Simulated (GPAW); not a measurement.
Runs of GPAW 26.7.0 on HfIn4SiO6. The typed cell holds 12 atoms: a = 5.699 Å, b = 6.149 Å, c = 7.308 Å, α = 98.49°, β = 111.85°, γ = 96.55°. The cell was built by a generator and needn't be a form met in nature.

| task | level | potentials or basis | cell | k mesh | band path | band points | optimizer | fmax | max steps | gap on the mesh (eV) | pressure (GPa) | largest force (eV/Å) |
| --- | --- | --- | --- | --- | --- | --- | --- | --- | --- | --- | --- | --- |
| band structure | PBEsol | PAW data sets generated in the run's folder for this functional, pw | as given | 4 × 3 × 3 | XGY,LGZ,NGM,RG | 60 | - | - | - | 0.83 | -2.6 | 0.42 |
| relaxation of cell and atoms | PBE | GPAW PAW data sets (gpaw-data 1.2.1), pw | relaxed | 4 × 3 × 3 | - | - | BFGS | 0.05 eV/Å | 60 | 0.87 | 0.0 | 0.03 |
| band structure | PBE | GPAW PAW data sets (gpaw-data 1.2.1), pw | as given | 4 × 3 × 3 | XGY,LGZ,NGM,RG | 60 | - | - | - | (b) | 0.6 | 0.37 |
| band structure | r2SCAN | GPAW PAW data sets (gpaw-data 1.2.1), pw | as given | 4 × 3 × 3 | XGY,LGZ,NGM,RG | 60 | - | - | - | (d) | (c) | 0.32 |
| band structure | PBE | GPAW PAW data sets (gpaw-data 1.2.1), pw | as given | 5 × 5 × 4 | XGY,LGZ,NGM,RG | 80 | - | - | - | 0.87 | 0.6 | 0.38 |
| band structure | LDA | the program's PAW data sets (release 1.2.1) made for this functional, pw | as given | 4 × 3 × 3 | XGY,LGZ,NGM,RG | 60 | - | - | - | 0.86 | -5.5 | (a) |

Alike in all rows: no spin polarisation; cutoff (eV) 800; smearing fermi-dirac 0.05 eV.

Question: Fill in the values left out.

Answer: (a) 0.54; (b) 0.88; (c) -2.7; (d) 1.07.

Caveats: spin-orbit coupling is left out, which moves the levels of the heavy elements; the real-space grid changes only in steps as the cell moves (some runs); an odd mesh through Γ misses points on the zone boundary, where band edges often lie (some runs); the PAW data sets were made with another functional, which shifts forces and pressure a little (some runs).

A k mesh can miss the band edges, and the runs leave out spin-orbit coupling on Hf, In.

Not every run made on this cell is shown here.

Wall-clock times with 12 atoms in the input: LDA band structure, 3.8 min; PBEsol band structure, 5.9 min; PBE cell relaxation, 6.3 min; PBE band structure (2 runs), 6.5 to 9.6 min each; r2SCAN band structure, 13 min. They ran on 4 MPI ranks of various AMD EPYC and Intel Xeon processors. This isn't a like-for-like benchmark. The hosts were shared, so the times are rough.
